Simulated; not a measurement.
# Hf2Al3Au: the cost of one run

Program: an electronic-structure code. Level of theory: DFT PBE, scalar-relativistic, plane waves, PAW. These are calculated values, not measurements.

### 1 The structure to begin with

The structure is trigonal, space group R-3m (No. 166). The conventional cell has a = 5.294 Å, b = 5.294 Å, c = 12.732 Å, α = 90.00°, β = 90.00°, γ = 120.00°. Hf (site symmetry 3m) is surrounded by 9 Al at 3.08 Å and 3 Au at 3.11 Å and 4 Hf at 3.14 to 3.25 Å. Around Al (site symmetry 2/m) lie 2 Au at 2.62 Å and 4 Al at 2.65 Å. Au (site symmetry -3m) is surrounded by 6 Al at 2.62 Å.

Structure file:

```cif
data_structure
_symmetry_space_group_name_H-M 'R-3m:H'
_symmetry_Int_Tables_number 166
_cell_length_a 5.2942
_cell_length_b 5.2942
_cell_length_c 12.7317
_cell_angle_alpha 90.000
_cell_angle_beta 90.000
_cell_angle_gamma 120.000
_cell_volume 309.05
loop_
_atom_site_label
_atom_site_type_symbol
_atom_site_symmetry_multiplicity
_atom_site_Wyckoff_symbol
_atom_site_fract_x
_atom_site_fract_y
_atom_site_fract_z
_atom_site_occupancy
Hf1 Hf 6 c 0.33333 0.66667 0.04345 1
Al1 Al 9 d 0.33333 0.16667 0.16667 1
Au1 Au 3 a 0.00000 0.00000 0.00000 1
```

The structure comes from the Materials Project (structure only).

### 2 Self-consistent density

input.yaml reads:

```yaml
crystal:
  lattice:
    - [2.6471193374, 1.528315062, 4.2439000796]
    - [-2.6471193374, 1.528315062, 4.2439000796]
    - [0.0, -3.056630124, 4.2439000796]
  atoms:
    - { symbol: Hf, position: [0.37677872, 0.37677872, 0.37677872] }
    - { symbol: Hf, position: [0.62322128, 0.62322128, 0.62322128] }
    - { symbol: Al, position: [0.5, 0.0, 0.0] }
    - { symbol: Al, position: [0.0, 0.0, 0.5] }
    - { symbol: Al, position: [0.0, 0.5, 0.0] }
    - { symbol: Au, position: [0.0, 0.0, 0.0] }
basis:
  ecutwfc: 420
  fft_grid_basis: typed
kpoints:
  mp_grid: { grid: [9, 9, 9] }
hamiltonian:
  xc: pbe
  pseudopotentials: { kind: paw }
scf:
  occupations: { method: gaussian, width: 0.05 }
output:
  forces: true
  stress: true
  eigenvalues: true
  bader: true
  write_density: true
  volumetric_format: npy
  elf: true
```

The run is started by

```
$ dft run input.yaml --threads 2 --pin off --max-ram 4096MiB --backend cpu --events-out ev --progress --plain --runs-dir out
```

Q: Estimate wall time and peak memory on 2 threads of Arm Neoverse N1, shared host.

About 67 s, with a peak of 0.58 GiB.
